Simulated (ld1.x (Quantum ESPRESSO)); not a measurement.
**A PAW potential for As, from input to tests**

Task: generate the file, and judge it by its errors in other configurations, its logarithmic derivatives, its ghosts and its cutoff.

Method: ld1.x (Quantum ESPRESSO) 7.5, PBE, scalar-relativistic.

## 1. Starting point

The settings as typed:

```json
{"element": "arsenic (As, Z = 33)", "type": "PAW", "frozen core": "[Ne]", "valence charge": "23", "reference configuration": "3s2 3p6 3d10 4s2 4p3", "partial waves": "3s (bound): rcut 0.80, rcutus 1.05 bohr; 4s (bound): rcut 0.80, rcutus 1.05 bohr; 3p (bound): rcut 0.85, rcutus 0.95 bohr; 4p (bound): rcut 0.85, rcutus 0.95 bohr; 3d (bound): rcut 0.55, rcutus 0.70 bohr; 3d channel at -2.65 Ry: rcut 0.55, rcutus 0.70 bohr", "local potential": "all-electron potential smoothed inside 0.80 bohr (lloc = -2)", "core correction": "Bessel-smoothed model core, default radius (core density twice the valence density)", "augmentation charge": "PSQ, radius 0.60 bohr"}
```

The nodes and maxima of the atom's own shells, from an earlier all-electron run, set the scale for the radii.

All-electron outer shells of the reference configuration (PBE, scalar-relativistic, ld1.x):

```json
{"shell": "2s", "level (eV)": "-1486.76", "outermost node (bohr)": "0.06", "outermost maximum (bohr)": "0.17"}
{"shell": "2p", "level (eV)": "-1303.65", "outermost node (bohr)": "–", "outermost maximum (bohr)": "0.14"}
{"shell": "3s", "level (eV)": "-190.31", "outermost node (bohr)": "0.25", "outermost maximum (bohr)": "0.52"}
{"shell": "3p", "level (eV)": "-133.68", "outermost node (bohr)": "0.22", "outermost maximum (bohr)": "0.52"}
{"shell": "3d", "level (eV)": "-40.65", "outermost node (bohr)": "–", "outermost maximum (bohr)": "0.47"}
{"shell": "4s", "level (eV)": "-14.49", "outermost node (bohr)": "0.73", "outermost maximum (bohr)": "1.61"}
{"shell": "4p", "level (eV)": "-5.19", "outermost node (bohr)": "0.78", "outermost maximum (bohr)": "2.00"}
```

## 2. The generation run

The input, As.in:

```
 &input
   title='As', zed=33., rel=1, dft='PBE', iswitch=3,
   config='[Ar] 3d10 4s2 4p3',
   nld=3, rlderiv=1.15, eminld=-16.0, emaxld=5.0, deld=0.04
 /
 &inputp
   pseudotype=3, lpaw=.true., tm=.true., lloc=-2, rcloc=0.80,
   nlcc=.true., new_core_ps=.true.,
   which_augfun='PSQ', rmatch_augfun=0.60,
   file_pseudopw='As.UPF', file_wfcaegen='ae.wfc', file_wfcncgen='nc.wfc', file_beta='beta', file_chi='chi', file_wfcusgen='us.wfc'
 /
6
3S  1  0   2.00   0.00  0.80  1.05  0.0
4S  2  0   2.00   0.00  0.80  1.05  0.0
3P  2  1   6.00   0.00  0.85  0.95  0.0
4P  3  1   3.00   0.00  0.85  0.95  0.0
3D  3  2  10.00   0.00  0.55  0.70  0.0
3D  3  2   0.00  -2.65  0.55  0.70  0.0
 &test
   configts(1)='3s2 3p6 3d10 4s2 4p3'
 /
```

Run with:

```
$ ld1.x < As.in > As.out
```

Output in As.out (without the banner and most projector matrices):

```text
     Program LD1 v.7.5
     --------------------------- All-electron run ----------------------------

     As
     scalar relativistic calculation

     atomic number is 33.00
     dft =PBE   lsd =0 sic =0 latt =0  beta=0.20 tr2=1.0E-14
     Exchange-correlation= PBE
                           (   1   4   3   4   0   0   0)
     mesh =1209 r(mesh) =  99.83237 a.u. xmin = -7.00 dx = 0.01250
     1 Ry =  13.60569312 eV, c = 137.03599908

     n l     nl                  e(Ry)          e(Ha)          e(eV)
     1 0     1S 1( 2.00)      -861.3695      -430.6848    -11719.5295
     2 0     2S 1( 2.00)      -109.2749       -54.6374     -1486.7602
     2 1     2P 1( 6.00)       -95.8167       -47.9084     -1303.6530
     3 0     3S 1( 2.00)       -13.9872        -6.9936      -190.3057
     3 1     3P 1( 6.00)        -9.8251        -4.9126      -133.6776
     3 2     3D 1(10.00)        -2.9874        -1.4937       -40.6457
     4 0     4S 1( 2.00)        -1.0653        -0.5326       -14.4939
     4 1     4P 1( 3.00)        -0.3818        -0.1909        -5.1949

     final scf error:  5.2E-15 reached in  40 iterations

     Etot =   -4521.616832 Ry,   -2260.808416 Ha,  -61519.731037 eV

     Ekin =    4608.673546 Ry,    2304.336773 Ha,   62704.197967 eV
     Encl =  -10898.739009 Ry,   -5449.369505 Ha, -148284.898385 eV
     Eh   =    1935.664236 Ry,     967.832118 Ha,   26336.053587 eV
     Exc  =    -167.215605 Ry,     -83.607802 Ha,   -2275.084206 eV

     normalization and overlap integrals

     s(1S/1S) =  1.000000  <r> =   0.0455  <r2> =    0.0028  r(max) =   0.0296
     s(2S/2S) =  1.000000  <r> =   0.2028  <r2> =    0.0485  r(max) =   0.1701
     s(2P/2P) =  1.000000  <r> =   0.1772  <r2> =    0.0385  r(max) =   0.1358
     s(3S/3S) =  1.000000  <r> =   0.5983  <r2> =    0.4125  r(max) =   0.5239
     s(3P/3P) =  1.000000  <r> =   0.6172  <r2> =    0.4477  r(max) =   0.5239
     s(3D/3D) =  1.000000  <r> =   0.6783  <r2> =    0.5823  r(max) =   0.4740
     s(4S/4S) =  1.000000  <r> =   1.9394  <r2> =    4.3371  r(max) =   1.6136
     s(4P/4P) =  1.000000  <r> =   2.5548  <r2> =    7.7624  r(max) =   1.9957

     ------------------------ End of All-electron run ------------------------

     --------------------- Generating PAW atomic setup --------------------

      Generating local potential from pseudized AE potential:
      Matching radius rcloc =   0.8000
      Enforcing V''(0)=0 (lloc=-2)

      Local pseudo, rcloc= 0.801 Estimated cut-off energy=    48.65 Ry

      Computing core charge for nlcc:

       r > 0.27 : true rho core
      Core charge pseudized with two Bessel functions
      Integrated core pseudo-charge :   7.92
      Wfc-us  3S rcutus= 1.055  Estimated cut-off energy=    49.57 Ry
      Wfc-us  4S rcutus= 1.055  Estimated cut-off energy=   102.26 Ry
      Wfc-us  3P rcutus= 0.955  Estimated cut-off energy=    91.81 Ry
      Wfc-us  4P rcutus= 0.955  Estimated cut-off energy=   169.43 Ry
      Wfc-us  3D rcutus= 0.707  Estimated cut-off energy=   228.28 Ry
      Wfc-us  3D rcutus= 0.707  Estimated cut-off energy=   229.50 Ry

     Required augmentation: PSQ   radius:    0.600000

     Q pseudized with Bessel functions
     Expected ecutrho=    1335.1475 due to l1=  2   l2=  2

     Estimated PAW energy = -771.201291 Ryd

     The PAW screened D coefficients
     4.51022     5.48037     0.00000     0.00000     0.00000     0.00000
     5.48037     2.36520     0.00000     0.00000     0.00000     0.00000
     0.00000     0.00000    -5.16517    -0.61332     0.00000     0.00000
     0.00000     0.00000    -0.61332    -0.62524     0.00000     0.00000
     0.00000     0.00000     0.00000     0.00000    -9.07965    -5.76044
     0.00000     0.00000     0.00000     0.00000    -5.76044    -3.65485

     The PAW descreened D coefficients (US)
    -1.16276    -2.56831     0.00000     0.00000     0.00000     0.00000
    -2.56831    -3.70530     0.00000     0.00000     0.00000     0.00000
     0.00000     0.00000    -1.28289    -1.87663     0.00000     0.00000
     0.00000     0.00000    -1.87663    -1.75915     0.00000     0.00000
     0.00000     0.00000     0.00000     0.00000    -4.17711    -2.60072
     0.00000     0.00000     0.00000     0.00000    -2.60072    -1.61494

     ------------------- End of pseudopotential generation -------------------

     [... the all-electron block is printed once more ...]


     Computing logarithmic derivative in   1.14426
     Computing logarithmic derivative in   1.14426
     Computing the partial wave expansion
     R is outside the sphere for l=    0 j= 0.00
     R is outside the sphere for l=    0 j= 0.00
     R is outside the sphere for l=    1 j= 0.00
     R is outside the sphere for l=    1 j= 0.00
     R is outside the sphere for l=    2 j= 0.00
     R is outside the sphere for l=    2 j= 0.00

     ---------------------- Testing the pseudopotential ----------------------

     As
     scalar relativistic calculation

     atomic number is 33.00   valence charge is 23.00
     dft = SLA  PW   PBX  PBC   lsd =0 sic =0 latt =0  beta=0.20 tr2=1.0E-14
     mesh =1209 r(mesh) =  99.83237 xmin = -7.00 dx = 0.01250

     n l     nl             e AE (Ry)        e PS (Ry)    De AE-PS (Ry)
     1 0     3S   1( 2.00)      -13.98721      -13.97955       -0.00766  !
     2 1     3P   1( 6.00)       -9.82512       -9.81404       -0.01109  !
     3 2     3D   1(10.00)       -2.98741       -2.97824       -0.00917  !
     2 0     4S   1( 2.00)       -1.06528       -1.07624        0.01096  !
     3 1     4P   1( 3.00)       -0.38182       -0.38045       -0.00136

     eps = 2.2E-15  iter = 26

     Etot =   -4521.616832 Ry,   -2260.808416 Ha,  -61519.731037 eV
     Etotps =  -773.117806 Ry,    -386.558903 Ha,  -10518.803613 eV

     Ekin =     736.607769 Ry,     368.303885 Ha,   10022.059261 eV
     Encl =   -1904.936672 Ry,    -952.468336 Ha,  -25917.983772 eV
     Ehrt =     562.627786 Ry,     281.313893 Ha,    7654.940995 eV
     Ecxc =    -167.416689 Ry,     -83.708345 Ha,   -2277.820097 eV
     (Ecc =     -57.061189 Ry,     -28.530595 Ha,    -776.357032 eV)

     ---------------------- End of pseudopotential test ----------------------
```

It took 5.3 s on 1 thread of Neoverse-V1, shared host. (Generation and the later configuration tests together.)

All-electron and pseudo partial waves u(r) = r·R(r), from the program's wave files:

| r (bohr) | 3s AE | 3s PS | 4s AE | 4s PS |
| --- | --- | --- | --- | --- |
| 0.053 | 0.0993 | 0.2597 | 0.0286 | 0.2171 |
| 0.105 | -0.6429 | 0.5055 | -0.1942 | 0.4154 |
| 0.158 | -0.7457 | 0.7383 | -0.2176 | 0.5890 |
| 0.210 | -0.3782 | 0.9417 | -0.0963 | 0.7209 |
| 0.262 | 0.1488 | 1.1144 | 0.0695 | 0.8075 |
| 0.315 | 0.6539 | 1.2540 | 0.2200 | 0.8463 |
| 0.368 | 1.0407 | 1.3540 | 0.3226 | 0.8359 |
| 0.420 | 1.2869 | 1.4129 | 0.3707 | 0.7826 |
| 0.473 | 1.4162 | 1.4340 | 0.3714 | 0.6922 |
| 0.525 | 1.4493 | 1.4193 | 0.3345 | 0.5772 |
| 0.578 | 1.4148 | 1.3725 | 0.2690 | 0.4434 |
| 0.630 | 1.3371 | 1.3009 | 0.1869 | 0.3055 |
| 0.683 | 1.2316 | 1.2079 | 0.0927 | 0.1663 |
| 0.735 | 1.1157 | 1.1036 | -0.0040 | 0.0371 |
| 0.788 | 0.9943 | 0.9902 | -0.1025 | -0.0834 |
| 0.840 | 0.8780 | 0.8780 | -0.1959 | -0.1891 |
| 0.893 | 0.7664 | 0.7674 | -0.2858 | -0.2845 |
| 0.945 | 0.6656 | 0.6663 | -0.3672 | -0.3674 |
| 0.998 | 0.5730 | 0.5732 | -0.4425 | -0.4426 |
| 1.050 | 0.4921 | 0.4921 | -0.5086 | -0.5086 |
| 1.102 | 0.4207 | 0.4207 | -0.5669 | -0.5669 |
| 1.155 | 0.3573 | 0.3573 | -0.6185 | -0.6185 |
| 1.208 | 0.3024 | 0.3024 | -0.6624 | -0.6624 |
| 1.260 | 0.2560 | 0.2560 | -0.6986 | -0.6986 |
| 1.313 | 0.2156 | 0.2156 | -0.7288 | -0.7288 |
| 1.365 | 0.1817 | 0.1817 | -0.7525 | -0.7525 |

(Continued in part 2 of 2.)
